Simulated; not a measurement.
# Si5Sn: from a guess to a relaxed structure, part 3 of 4

The task: take a trial cell of Si5Sn to zero force and stress.

DFT PBE, scalar-relativistic, plane waves, PAW.

**6. Relaxing again on a mesh for the new cell**

input.yaml reads:

```yaml
crystal:
  lattice:
    - [5.2752004067, 0.0, 0.0]
    - [-2.6376002033, 4.5684575623, 0.0]
    - [0.0, 0.0, 4.3314243614]
  atoms:
    - { symbol: Si, position: [0.5, 0.5, 0.5] }
    - { symbol: Si, position: [0.0, 0.5, 0.5] }
    - { symbol: Si, position: [0.5, 0.0, 0.5] }
    - { symbol: Si, position: [0.6666666667, 0.3333333333, 0.0] }
    - { symbol: Si, position: [0.3333333333, 0.6666666667, 0.0] }
    - { symbol: Sn, position: [0.0, 0.0, 0.0] }
basis:
  ecutwfc: 420
kpoints:
  mp_grid: { grid: [12, 12, 10] }
hamiltonian:
  xc: pbe
scf:
  occupations: { method: gaussian, width: 0.1 }
output:
  forces: true
  stress: true
  eigenvalues: true
relax:
  adjacent_minimum: "off"
  f_tol: 0.01
  max_steps: 80
  cell: { stress_tol: 0.05 }
```

Run with:

```
dft run input.yaml --threads 1 --pin off --max-ram 2560MiB --backend cpu --events-out ev --progress --plain --runs-dir out
```

The log of the run:

```text
Warning: RAYON_NUM_THREADS=1 ignored (pool sized by the plan → 1); use --threads N
Engine: dft, x86_64-unknown-linux-gnu
Pseudopotentials: kind: paw
Pseudopotential: Si, paw, valence charge 4, recommended cutoff 420 eV (normal), Si.paw
Pseudopotential: Sn, paw, valence charge 14, recommended cutoff 420 eV (normal), Sn.paw
Functional definition: PBE
  parameter kappa = 0.804
  parameter beta = 0.06672455060314922
  exchange = pbe_x(kappa = kappa, mu = beta*pi^2/3)
  correlation = pbe_c(beta = beta)
Crystal: 6 atoms, lattice volume = 104.385 Å³
Basis set: ecut = 420 eV, 2037 PW (Γ), exchange–correlation on 72×72×60 points (8 copies of the dense FFT grid, shifted against one another)
Bands: 23, of which v1, the nominal top of the filled ones, is band 17 counted from 1 (16 counted from 0)
Symmetry: 24 space group operations
Space group: P6/mmm (ITA 191), of the structure as read, at distance tolerance 4.7e-5 Å
k-points: 114 of 1440
Non-local potential: Si, projectors of the file, l = 0: 2, l = 1: 2, l = 2: 2
Non-local potential: Sn, projectors of the file, l = 0: 2, l = 1: 2, l = 2: 2, l = 3: 2
PAW form: soft (Blöchl's): semilocal exchange-correlation on the pseudo side does not see the compensation charge
PAW one-centre angular grid: Si, 110 points (default); XC on 64 Gauss nodes
PAW one-centre angular grid: Sn, 590 points (default); XC on 64 Gauss nodes
Initial density: superposition of atomic densities (neutral atoms: chi_scale 0, normalization atom), corrected by the library's trained network
Initial wavefunctions: pseudopotential atomic-orbital guess
Functional: x = pbe(κ = 0.804, μ = 0.2195149727645171), c = pbe(β = 0.06672455060314922)
SCF iter   1: F=—  HF=-9200.141467 eV  |F-HF|=—  |Δ(HF+E_count)|=         —  Δρ=2.27e-3  dr2=1.18e-2  ethr=1.77e-3  ⟨swp⟩=6.8  Hψ=14311  notcnv=0
preconditioner: auto → Kerker (q_TF=auto, 2.263 Å⁻¹)  [metal: Δε(μ)=0.017 eV  Ē_g=7.417 eV  σ=0.100 eV  W_gap=0.10  n_scr=20 (ndim 8)  ℏωp=17.8 eV  f_vac=0.000  D(μ)=3.44/eV (n_scr^D=26)]
SCF iter   2: F=—  HF=-9200.139394 eV  |F-HF|=—  |Δ(HF+E_count)|=   2.07e-3  Δρ=1.32e-3  dr2=3.43e-3  ethr=3.46e-5  ⟨swp⟩=2.3  Hψ=5381  notcnv=0  defer=2
SCF iter   3: F=—  HF=-9200.138819 eV  |F-HF|=—  |Δ(HF+E_count)|=   5.75e-4  Δρ=3.37e-4  dr2=2.06e-4  ethr=1.01e-5  ⟨swp⟩=2.5  Hψ=3809  notcnv=0  defer=2
SCF iter   4: F=—  HF=-9200.138754 eV  |F-HF|=—  |Δ(HF+E_count)|=   6.52e-5  Δρ=8.76e-5  dr2=8.19e-6  ethr=6.05e-7  ⟨swp⟩=2.0  Hψ=4429  notcnv=0  defer=4
SCF iter   5: F=—  HF=-9200.138732 eV  |F-HF|=—  |Δ(HF+E_count)|=   2.18e-5  Δρ=2.00e-5  dr2=5.91e-7  ethr=2.41e-8  ⟨swp⟩=2.0  Hψ=4422  notcnv=0  defer=4
SCF iter   6: F=-9200.138732 eV  HF=-9200.138732 eV  |F-HF|=8.17e-9  |Δ(HF+E_count)|=   1.28e-7  Δρ=5.07e-6  dr2=5.33e-8  ethr=2.94e-10  ⟨swp⟩=8.6  Hψ=13424  notcnv=0
SCF 1 converged in 6 iterations: F = -9200.138732 eV  dr2 = 5.33e-8
relax step   1: F+E_penalty+E_count = -9200.13873200 eV  Δ(F+E_penalty+E_count) = +0.000e0 eV  max|allowed force component| = 1.007e-17 eV/Å  Δτ_max = 0.0000 Å  P = +0.086 GPa  Ω = 104.385 Å³  (6 SCF iters, dr2 threshold 1.00e-7 eV, accepted)
Crystal: 6 atoms, lattice volume = 104.566 Å³
Initial density: handed on by an earlier stage of this run
Initial wavefunctions: those handed on with the density
iter 1 solved again at ethr=3.59e-7 eV; its pass at ethr=3.10e-3 eV (dr2=1.22e-4 eV) is discarded
SCF iter   1: F=—  HF=-9200.140594 eV  |F-HF|=—  |Δ(HF+E_count)|=         —  Δρ=3.42e-4  dr2=1.60e-4  ethr=3.59e-7  ⟨swp⟩=2.1  Hψ=15794  notcnv=0
preconditioner: auto → Kerker (q_TF=auto, 2.262 Å⁻¹)  [metal: Δε(μ)=0.006 eV  Ē_g=7.414 eV  σ=0.100 eV  W_gap=0.03  n_scr=20 (ndim 8)  ℏωp=17.8 eV  f_vac=0.000  D(μ)=3.32/eV (n_scr^D=26)]
SCF iter   2: F=—  HF=-9200.140542 eV  |F-HF|=—  |Δ(HF+E_count)|=   5.20e-5  Δρ=2.07e-4  dr2=5.61e-5  ethr=3.59e-7  ⟨swp⟩=1.0  Hψ=2626  notcnv=0
SCF iter   3: F=—  HF=-9200.140526 eV  |F-HF|=—  |Δ(HF+E_count)|=   1.57e-5  Δρ=2.36e-5  dr2=1.03e-6  ethr=1.65e-7  ⟨swp⟩=2.4  Hψ=3953  notcnv=0
SCF iter   4: F=-9200.140526 eV  HF=-9200.140526 eV  |F-HF|=4.14e-8  |Δ(HF+E_count)|=   1.10e-7  Δρ=7.49e-6  dr2=1.20e-7  ethr=1.34e-9  ⟨swp⟩=6.2  Hψ=11614  notcnv=0
the search or the solves at the SCF's close seem to have found levels that the self-consistency loop had missed (the run counts 1). By its estimate they hold under 1e-12 electrons; where the run keeps them, the occupations were computed again with them
SCF 2 converged in 4 iterations: F = -9200.140526 eV  dr2 = 1.20e-7
relax step   2: F+E_penalty+E_count = -9200.14052603 eV  Δ(F+E_penalty+E_count) = -1.794e-3 eV  max|allowed force component| = 3.084e-18 eV/Å  Δτ_max = 0.0000 Å  P = -0.055 GPa  Ω = 104.566 Å³  energy of the carried Pulay correction = -3.668e-5 eV  (4 SCF iters, dr2 threshold 4.56e-7 eV, accepted)
Crystal: 6 atoms, lattice volume = 103.882 Å³
Basis set: ecut = 420 eV, 2047 PW (Γ), exchange–correlation on 72×72×60 points (8 copies of the dense FFT grid, shifted against one another)
iter 1 solved again at ethr=5.62e-5 eV; its pass at ethr=3.10e-3 eV (dr2=1.91e-2 eV) is discarded
SCF iter   1: F=—  HF=-9200.165023 eV  |F-HF|=—  |Δ(HF+E_count)|=         —  Δρ=4.16e-3  dr2=2.06e-2  ethr=5.62e-5  ⟨swp⟩=1.2  Hψ=17089  notcnv=0
preconditioner: auto → Kerker (q_TF=auto, 2.265 Å⁻¹)  [metal: Δε(μ)=0.001 eV  Ē_g=7.458 eV  σ=0.100 eV  W_gap=0.01  n_scr=20 (ndim 8)  ℏωp=17.8 eV  f_vac=0.000  D(μ)=3.63/eV (n_scr^D=26)]
SCF iter   2: F=—  HF=-9200.161099 eV  |F-HF|=—  |Δ(HF+E_count)|=   3.92e-3  Δρ=2.53e-3  dr2=7.35e-3  ethr=5.62e-5  ⟨swp⟩=1.0  Hψ=2622  notcnv=0
SCF iter   3: F=—  HF=-9200.159124 eV  |F-HF|=—  |Δ(HF+E_count)|=   1.97e-3  Δρ=1.89e-4  dr2=5.83e-5  ethr=2.16e-5  ⟨swp⟩=2.5  Hψ=3924  notcnv=0
SCF iter   4: F=—  HF=-9200.159130 eV  |F-HF|=—  |Δ(HF+E_count)|=   5.97e-6  Δρ=5.44e-5  dr2=3.32e-6  ethr=1.72e-7  ⟨swp⟩=2.8  Hψ=4733  notcnv=0
SCF iter   5: F=-9200.159129 eV  HF=-9200.159129 eV  |F-HF|=2.18e-7  |Δ(HF+E_count)|=   8.20e-7  Δρ=1.72e-5  dr2=5.07e-7  ethr=1.76e-9  ⟨swp⟩=7.1  Hψ=13411  notcnv=0
SCF 3 converged in 5 iterations: F = -9200.159129 eV  dr2 = 5.07e-7
relax step   3: F+E_penalty+E_count = -9200.15912920 eV  Δ(F+E_penalty+E_count) = -1.860e-2 eV  max|allowed force component| = 3.701e-17 eV/Å  Δτ_max = 0.0000 Å  P = +0.710 GPa  Ω = 103.882 Å³  energy of the carried Pulay correction = +7.066e-5 eV  (5 SCF iters, dr2 threshold 6.00e-7 eV, accepted)
Crystal: 6 atoms, lattice volume = 108.139 Å³
Basis set: ecut = 420 eV, 2097 PW (Γ), exchange–correlation on 72×72×60 points (8 copies of the dense FFT grid, shifted against one another)
iter 1 solved again at ethr=8.10e-5 eV; its pass at ethr=3.10e-3 eV (dr2=2.75e-2 eV) is discarded
SCF iter   1: F=—  HF=-9200.133474 eV  |F-HF|=—  |Δ(HF+E_count)|=         —  Δρ=3.38e-3  dr2=2.86e-2  ethr=8.10e-5  ⟨swp⟩=1.0  Hψ=16431  notcnv=0
preconditioner: auto → Kerker (q_TF=auto, 2.250 Å⁻¹)  [metal: Δε(μ)=0.011 eV  Ē_g=7.259 eV  σ=0.100 eV  W_gap=0.06  n_scr=20 (ndim 8)  ℏωp=17.5 eV  f_vac=0.000  D(μ)=3.81/eV (n_scr^D=26)]
SCF iter   2: F=—  HF=-9200.127687 eV  |F-HF|=—  |Δ(HF+E_count)|=   5.79e-3  Δρ=2.02e-3  dr2=9.72e-3  ethr=8.10e-5  ⟨swp⟩=1.0  Hψ=2623  notcnv=0
SCF iter   3: F=—  HF=-9200.124907 eV  |F-HF|=—  |Δ(HF+E_count)|=   2.78e-3  Δρ=2.06e-4  dr2=3.54e-5  ethr=2.86e-5  ⟨swp⟩=2.4  Hψ=3602  notcnv=0
SCF iter   4: F=—  HF=-9200.124921 eV  |F-HF|=—  |Δ(HF+E_count)|=   1.43e-5  Δρ=6.33e-5  dr2=3.87e-6  ethr=1.04e-7  ⟨swp⟩=2.8  Hψ=4919  notcnv=0
SCF iter   5: F=-9200.124921 eV  HF=-9200.124921 eV  |F-HF|=8.19e-8  |Δ(HF+E_count)|=   3.82e-7  Δρ=1.52e-5  dr2=4.48e-7  ethr=1.76e-9  ⟨swp⟩=7.6  Hψ=13150  notcnv=0
SCF 4 converged in 5 iterations: F = -9200.124921 eV  dr2 = 4.48e-7
relax step   4: F+E_penalty+E_count = -9200.12492131 eV  Δ(F+E_penalty+E_count) = +3.421e-2 eV  max|allowed force component| = 3.007e-17 eV/Å  Δτ_max = 0.0000 Å  P = -2.402 GPa  Ω = 108.139 Å³  energy of the carried Pulay correction = -7.247e-4 eV  (5 SCF iters, dr2 threshold 6.00e-7 eV, rejected (line search))
Crystal: 6 atoms, lattice volume = 104.380 Å³
Basis set: ecut = 420 eV, 2035 PW (Γ), exchange–correlation on 72×72×60 points (8 copies of the dense FFT grid, shifted against one another)
iter 1 solved again at ethr=2.38e-5 eV; its pass at ethr=3.10e-3 eV (dr2=8.10e-3 eV) is discarded
SCF iter   1: F=—  HF=-9200.170112 eV  |F-HF|=—  |Δ(HF+E_count)|=         —  Δρ=1.89e-3  dr2=8.47e-3  ethr=2.38e-5  ⟨swp⟩=1.1  Hψ=16234  notcnv=0
preconditioner: auto → Kerker (q_TF=auto, 2.263 Å⁻¹)  [metal: Δε(μ)=0.011 eV  Ē_g=7.436 eV  σ=0.100 eV  W_gap=0.06  n_scr=20 (ndim 8)  ℏωp=17.8 eV  f_vac=0.000  D(μ)=3.12/eV (n_scr^D=20)]
SCF iter   2: F=—  HF=-9200.168330 eV  |F-HF|=—  |Δ(HF+E_count)|=   1.78e-3  Δρ=1.15e-3  dr2=3.02e-3  ethr=2.38e-5  ⟨swp⟩=1.0  Hψ=2623  notcnv=0
SCF iter   3: F=—  HF=-9200.167415 eV  |F-HF|=—  |Δ(HF+E_count)|=   9.15e-4  Δρ=1.37e-4  dr2=1.59e-5  ethr=8.89e-6  ⟨swp⟩=2.5  Hψ=3671  notcnv=0
SCF iter   4: F=—  HF=-9200.167408 eV  |F-HF|=—  |Δ(HF+E_count)|=   7.34e-6  Δρ=4.37e-5  dr2=1.82e-6  ethr=4.69e-8  ⟨swp⟩=2.1  Hψ=4519  notcnv=0
SCF iter   5: F=—  HF=-9200.167408 eV  |F-HF|=—  |Δ(HF+E_count)|=   1.66e-7  Δρ=1.13e-5  dr2=2.59e-7  ethr=5.36e-9  ⟨swp⟩=2.3  Hψ=4552  notcnv=0
SCF iter   6: F=—  HF=-9200.167408 eV  |F-HF|=—  |Δ(HF+E_count)|=  1.15e-10  Δρ=2.87e-6  dr2=1.46e-8  ethr=7.61e-10  ⟨swp⟩=2.4  Hψ=3729  notcnv=0
SCF iter   7: F=—  HF=-9200.167408 eV  |F-HF|=—  |Δ(HF+E_count)|=  2.46e-10  Δρ=4.48e-7  dr2=2.07e-10  ethr=4.30e-11  ⟨swp⟩=2.3  Hψ=3968  notcnv=0
SCF iter   8: F=-9200.167408 eV  HF=-9200.167408 eV  |F-HF|=7.28e-12  |Δ(HF+E_count)|=  5.46e-12  Δρ=6.54e-8  dr2=4.11e-12  ethr=1.00e-12  ⟨swp⟩=5.2  Hψ=9839  notcnv=0
the search or the solves at the SCF's close seem to have found levels that the self-consistency loop had missed (the run counts 1). By its estimate they hold under 1e-12 electrons; where the run keeps them, the occupations were computed again with them
SCF 5 converged in 8 iterations: F = -9200.167408 eV  dr2 = 4.11e-12
relax step   5: F+E_penalty+E_count = -9200.16740767 eV  Δ(F+E_penalty+E_count) = -8.278e-3 eV  max|allowed force component| = 1.311e-17 eV/Å  Δτ_max = 0.0000 Å  P = -0.030 GPa  Ω = 104.380 Å³  energy of the carried Pulay correction = -1.661e-5 eV  (8 SCF iters, accepted)
Crystal: 6 atoms, lattice volume = 104.716 Å³
iter 1 solved again at ethr=3.44e-6 eV; its pass at ethr=3.10e-3 eV (dr2=1.17e-3 eV) is discarded
SCF iter   1: F=—  HF=-9200.168641 eV  |F-HF|=—  |Δ(HF+E_count)|=         —  Δρ=8.54e-4  dr2=1.21e-3  ethr=3.44e-6  ⟨swp⟩=1.2  Hψ=15965  notcnv=0
preconditioner: auto → Kerker (q_TF=auto, 2.262 Å⁻¹)  [metal: Δε(μ)=0.005 eV  Ē_g=7.418 eV  σ=0.100 eV  W_gap=0.03  n_scr=20 (ndim 8)  ℏωp=17.8 eV  f_vac=0.000  D(μ)=3.39/eV (n_scr^D=26)]
SCF iter   2: F=—  HF=-9200.168403 eV  |F-HF|=—  |Δ(HF+E_count)|=   2.38e-4  Δρ=5.03e-4  dr2=3.97e-4  ethr=3.44e-6  ⟨swp⟩=1.0  Hψ=2622  notcnv=0
SCF iter   3: F=—  HF=-9200.168298 eV  |F-HF|=—  |Δ(HF+E_count)|=   1.05e-4  Δρ=4.85e-5  dr2=2.77e-6  ethr=1.17e-6  ⟨swp⟩=2.3  Hψ=3766  notcnv=0
SCF iter   4: F=-9200.168298 eV  HF=-9200.168298 eV  |F-HF|=2.42e-8  |Δ(HF+E_count)|=   2.69e-7  Δρ=8.74e-6  dr2=9.10e-8  ethr=1.76e-9  ⟨swp⟩=7.1  Hψ=13175  notcnv=0
SCF 6 converged in 4 iterations: F = -9200.168298 eV  dr2 = 9.10e-8
relax step   6: F+E_penalty+E_count = -9200.16829780 eV  Δ(F+E_penalty+E_count) = -8.901e-4 eV  max|allowed force component| = 2.130e-17 eV/Å  Δτ_max = 0.0000 Å  P = -0.032 GPa  Ω = 104.716 Å³  energy of the carried Pulay correction = -8.709e-5 eV  (4 SCF iters, dr2 threshold 6.00e-7 eV, accepted)
Crystal: 6 atoms, lattice volume = 104.550 Å³
iter 1 solved again at ethr=4.71e-7 eV; its pass at ethr=3.10e-3 eV (dr2=1.60e-4 eV) is discarded
SCF iter   1: F=—  HF=-9200.170145 eV  |F-HF|=—  |Δ(HF+E_count)|=         —  Δρ=3.40e-4  dr2=1.90e-4  ethr=4.71e-7  ⟨swp⟩=2.1  Hψ=15390  notcnv=0
preconditioner: auto → Kerker (q_TF=auto, 2.262 Å⁻¹)  [metal: Δε(μ)=0.008 eV  Ē_g=7.426 eV  σ=0.100 eV  W_gap=0.05  n_scr=20 (ndim 8)  ℏωp=17.8 eV  f_vac=0.000  D(μ)=3.07/eV (n_scr^D=20)]
SCF iter   2: F=—  HF=-9200.170109 eV  |F-HF|=—  |Δ(HF+E_count)|=   3.57e-5  Δρ=2.00e-4  dr2=6.20e-5  ethr=4.71e-7  ⟨swp⟩=1.0  Hψ=2627  notcnv=0
SCF iter   3: F=-9200.170091 eV  HF=-9200.170092 eV  |F-HF|=1.40e-7  |Δ(HF+E_count)|=   1.73e-5  Δρ=1.82e-5  dr2=3.82e-7  ethr=1.76e-9  ⟨swp⟩=6.2  Hψ=15091  notcnv=0
the search or the solves at the SCF's close seem to have found levels that the self-consistency loop had missed (the run counts 1). By its estimate they hold under 1e-12 electrons; where the run keeps them, the occupations were computed again with them
SCF 7 converged in 3 iterations: F = -9200.170091 eV  dr2 = 3.82e-7
relax step   7: F+E_penalty+E_count = -9200.17009148 eV  Δ(F+E_penalty+E_count) = -1.794e-3 eV  max|allowed force component| = 1.272e-17 eV/Å  Δτ_max = 0.0000 Å  P = -0.019 GPa  Ω = 104.550 Å³  energy of the carried Pulay correction = -5.282e-5 eV  (3 SCF iters, dr2 threshold 6.00e-7 eV, accepted)
Crystal: 6 atoms, lattice volume = 104.494 Å³
iter 1 solved again at ethr=8.17e-9 eV; its pass at ethr=3.10e-3 eV (dr2=2.78e-6 eV) is discarded
SCF iter   1: F=—  HF=-9200.170123 eV  |F-HF|=—  |Δ(HF+E_count)|=         —  Δρ=5.13e-5  dr2=3.29e-6  ethr=8.17e-9  ⟨swp⟩=2.1  Hψ=15437  notcnv=0
preconditioner: auto → Kerker (q_TF=auto, 2.263 Å⁻¹)  [metal: Δε(μ)=0.012 eV  Ē_g=7.429 eV  σ=0.100 eV  W_gap=0.07  n_scr=20 (ndim 8)  ℏωp=17.8 eV  f_vac=0.000  D(μ)=3.05/eV (n_scr^D=20)]
SCF iter   2: F=—  HF=-9200.170122 eV  |F-HF|=—  |Δ(HF+E_count)|=   9.61e-7  Δρ=3.21e-5  dr2=1.23e-6  ethr=8.17e-9  ⟨swp⟩=1.0  Hψ=2623  notcnv=0
SCF iter   3: F=—  HF=-9200.170121 eV  |F-HF|=—  |Δ(HF+E_count)|=   3.26e-7  Δρ=2.85e-6  dr2=1.24e-8  ethr=3.62e-9  ⟨swp⟩=2.4  Hψ=3992  notcnv=0
SCF iter   4: F=-9200.170121 eV  HF=-9200.170121 eV  |F-HF|=5.00e-10  |Δ(HF+E_count)|=  7.24e-10  Δρ=8.69e-7  dr2=1.38e-9  ethr=2.24e-11  ⟨swp⟩=4.2  Hψ=8520  notcnv=0
SCF 8 converged in 4 iterations: F = -9200.170121 eV  dr2 = 1.38e-9
relax step   8: F+E_penalty+E_count = -9200.17012134 eV  Δ(F+E_penalty+E_count) = -2.986e-5 eV  max|allowed force component| = 1.812e-17 eV/Å  Δτ_max = 0.0000 Å  P = +0.007 GPa  Ω = 104.494 Å³  energy of the carried Pulay correction = -4.165e-5 eV  (4 SCF iters, dr2 threshold 7.62e-9 eV, accepted)
Initial wavefunctions: pseudopotential atomic-orbital guess (no wavefunctions were taken with the density)
iter 1 solved again at ethr=1.45e-7 eV; its pass at ethr=3.10e-3 eV (dr2=4.92e-5 eV) is discarded
SCF iter   1: F=—  HF=-9200.170445 eV  |F-HF|=—  |Δ(HF+E_count)|=         —  Δρ=3.36e-5  dr2=1.31e-7  ethr=1.45e-7  ⟨swp⟩=3.1  Hψ=21082  notcnv=0
SCF iter   2: F=—  HF=-9200.170445 eV  |F-HF|=—  |Δ(HF+E_count)|=   4.66e-7  Δρ=1.76e-5  dr2=3.72e-8  ethr=3.84e-10  ⟨swp⟩=2.1  Hψ=4605  notcnv=0
SCF iter   3: F=—  HF=-9200.170445 eV  |F-HF|=—  |Δ(HF+E_count)|=   3.03e-7  Δρ=1.53e-6  dr2=9.71e-10  ethr=1.10e-10  ⟨swp⟩=2.0  Hψ=4420  notcnv=0
SCF iter   4: F=—  HF=-9200.170445 eV  |F-HF|=—  |Δ(HF+E_count)|=  8.55e-10  Δρ=4.77e-7  dr2=1.64e-10  ethr=2.85e-12  ⟨swp⟩=2.0  Hψ=4460  notcnv=0
SCF iter   5: F=-9200.170445 eV  HF=-9200.170445 eV  |F-HF|=1.09e-11  |Δ(HF+E_count)|=  3.27e-11  Δρ=1.11e-7  dr2=1.71e-11  ethr=1.00e-12  ⟨swp⟩=5.3  Hψ=10321  notcnv=0
SCF 9 converged in 5 iterations: F = -9200.170445 eV  dr2 = 1.71e-11
relax step   9: F+E_penalty+E_count = -9200.17044483 eV  Δ(F+E_penalty+E_count) = -3.235e-4 eV  max|allowed force component| = 6.650e-18 eV/Å  Δτ_max = 0.0000 Å  P = +0.009 GPa  Ω = 104.494 Å³  stress off target by 2.08e-2 GPa  SCF on the basis re-selected at this cell (its energy is not comparable with the rows above)  (5 SCF iters)
basis re-selected at this cell: Δ(F+E_penalty+E_count) = -3.235e-4 eV, ΔP = +0.002 GPa vs the last step (what re-selecting the basis moved, of the pressure what is left beyond the Pulay correction that the steps carried, after the strain that the cell walked since its last selection, with what the two solves' SCF thresholds leave and, on support functions, any second-order correction that the steps lacked; it is no measure of the basis error at this ecutwfc). This SCF's stress stands 2.08e-2 GPa from its target on what of the cell is left free (relax.cell.stress_tol is 5.00e-2 GPa) and its largest allowed force component is 6.65e-18 eV/Å (relax.f_tol is 1.00e-2 eV/Å): within both
SCF converged after 5 iterations
Free energy (F): -9200.170445 eV
Harris-Foulkes:  -9200.170445 eV  (|F-HF|=1.09e-11)
Internal energy: -9200.155179 eV  (E = F + TS)
E sigma→0 (E₀):  -9200.162812 eV
Entropy (-TS):   -0.015266 eV (-2.544 meV/atom)
Fermi energy:    10.097594 eV
--- Per-component energies (eV) ---
  E_band       = -3.933159
  E_kinetic    = 388.251794
  E_local      = -1089.847740  (includes V_loc(G=0)·N_el)
  E_nonlocal   = 94.571442
  E_hartree    = 649.076867
  E_xc         = -661.855428
  E_vxc        = -333.834563  (∫ρ·V_xc dr)
  E_paw        = -6694.930942  (= ΣΔE_a)
  E_vpaw       = -361.227893  (= ΣTr[D̂ρ^β])
  E_aug_tail   = 0.000034  (compensation charges beyond the density's cutoff)
  E_ewald      = -1885.421206
  E_smearing   = -0.015266  (= −TS)
  E_closure    = 0.000000  (closes the sum)
  Σ components = -9200.170445   (vs F -9200.170445, Δ=0.00e0)
--- Forces (eV/Å), atoms counted from 1 ---
  atom   1  Si     0.00000000    -0.00000000     0.00000000
  atom   2  Si     0.00000000     0.00000000     0.00000000
  atom   3  Si    -0.00000000     0.00000000     0.00000000
  atom   4  Si     0.00000000    -0.00000000    -0.00000000
  atom   5  Si    -0.00000000     0.00000000     0.00000000
  atom   6  Sn    -0.00000000     0.00000000     0.00000000
  max |Σ_I F_I| component: 2.31e-18 eV/Å
--- Stress (GPa, compression-positive) ---
        0.020844      -0.000000       0.000000
       -0.000000       0.020844      -0.000000
        0.000000      -0.000000      -0.015881
  P = ⅓ Tr σ = 0.0086 GPa (0.086 kbar)
--- Band table (eV; the first three rows and the last of 114) ---
  k-point 0: bands = ["-11.5968", "-11.5854", "-11.5854", "-11.5785", "-11.5785", "-3.4998", "1.4470", "2.9976", "2.9976", "3.7581", "4.5352", "5.0563", "5.0563", "5.7815", "8.9879", "9.9492", "10.3812", "10.3812", "11.6027", "11.6027", "12.1972", "12.1972", "12.8282"]
  k-point 1: bands = ["-11.5952", "-11.5853", "-11.5853", "-11.5791", "-11.5791", "-3.4160", "1.5272", "3.0141", "3.0752", "3.0752", "4.4637", "5.1413", "5.1413", "6.8074", "7.9124", "9.4143", "9.4143", "11.1640", "11.4756", "11.4756", "12.0927", "12.7006", "12.7006"]
  k-point 2: bands = ["-11.5911", "-11.5850", "-11.5850", "-11.5807", "-11.5807", "-3.1653", "1.7669", "1.7680", "3.3066", "3.3066", "4.6201", "5.3957", "5.3957", "6.6112", "8.1559", "8.1559", "8.5135", "10.2740", "10.2740", "10.9145", "12.8803", "14.3433", "14.3433"]
  k-point 113: bands = ["-11.5858", "-11.5858", "-11.5834", "-11.5834", "-11.5783", "-0.0721", "-0.0721", "0.6782", "0.6782", "1.9909", "2.9084", "7.2772", "7.6242", "7.6242", "8.2233", "8.2233", "8.5123", "12.5329", "12.7340", "13.3331", "13.3331", "13.6188", "13.6188"]
--- Relaxed structure (8 steps of the walk, 7 accepted, 1 SCFs on fresh bases) ---
  F+E_penalty+E_count = -9200.17044483 eV   max|allowed force component| = 6.650e-18 eV/Å   (the final SCF, on the basis selected at the relaxed cell)
  cell:  # Å, volume = 104.4938 Å³
    - [5.382741381387376, -2.945606217722984e-11, -1.773990496576023e-18]
    - [-2.6913706906681782, 4.6615907782979376, 8.869952482796103e-19]
    - [-1.4566092397106556e-18, 5.632546066435011e-33, 4.164403519491287]
  atoms:
    - { symbol: Si, position: [0.5, 0.49999999999999994, 0.5] }
    - { symbol: Si, position: [-2.7620271953748372e-17, 0.5, 0.5] }
    - { symbol: Si, position: [0.5000000000000001, 4.047511477864454e-28, 0.5] }
    - { symbol: Si, position: [0.6666666666666667, 0.3333333333333332, -1.6851887013388314e-34] }
    - { symbol: Si, position: [0.33333333333333326, 0.6666666666666666, 1.5211451109346986e-34] }
    - { symbol: Sn, position: [3.067809629146063e-35, 1.0649063103588056e-35, 4.824666346293243e-39] }
```

It took 2.5 min on 1 thread of Intel Xeon Platinum 8259CL at 2.50GHz (Skylake/Cascade Lake), shared host; peak memory 0.59 GiB.

Step by step:

```csv
step,E - E(step 1) (eV/cell),largest force component (eV/Å),pressure (GPa),volume (Å³)
1,0.0000,0.0000,0.09,104.39
2,-0.0018,0.0000,-0.05,104.57
3,-0.0204,0.0000,0.71,103.88
4,0.0138,0.0000,-2.40,108.14
5,-0.0287,0.0000,-0.03,104.38
6,-0.0296,0.0000,-0.03,104.72
7,-0.0314,0.0000,-0.02,104.55
8,-0.0314,0.0000,0.01,104.49
9,-0.0317,0.0000,0.01,104.49
```

Step 1 is the start. Step 9 repeats the geometry before it on a plane-wave basis chosen anew for that cell, so its energy need not be comparable with the rows above. Step 4 was tried and not accepted.

|  | before | after | change |
| --- | --- | --- | --- |
| a (Å) | 5.275 | 5.383 | +2.0 % |
| b (Å) | 5.275 | 5.383 | +2.0 % |
| c (Å) | 4.331 | 4.164 | -3.9 % |
| volume (Å³/atom) | 17.40 | 17.42 | +0.1 % |
| shortest distance (Å) | 2.638 | 2.598 | -1.5 % |
| space group (0.01 Å) | P6/mmm | P6/mmm | same |

Forces and stress were held to the start's 24 operations: a distortion of lower symmetry was not tested.

(Part 3 of 4 ends here.)
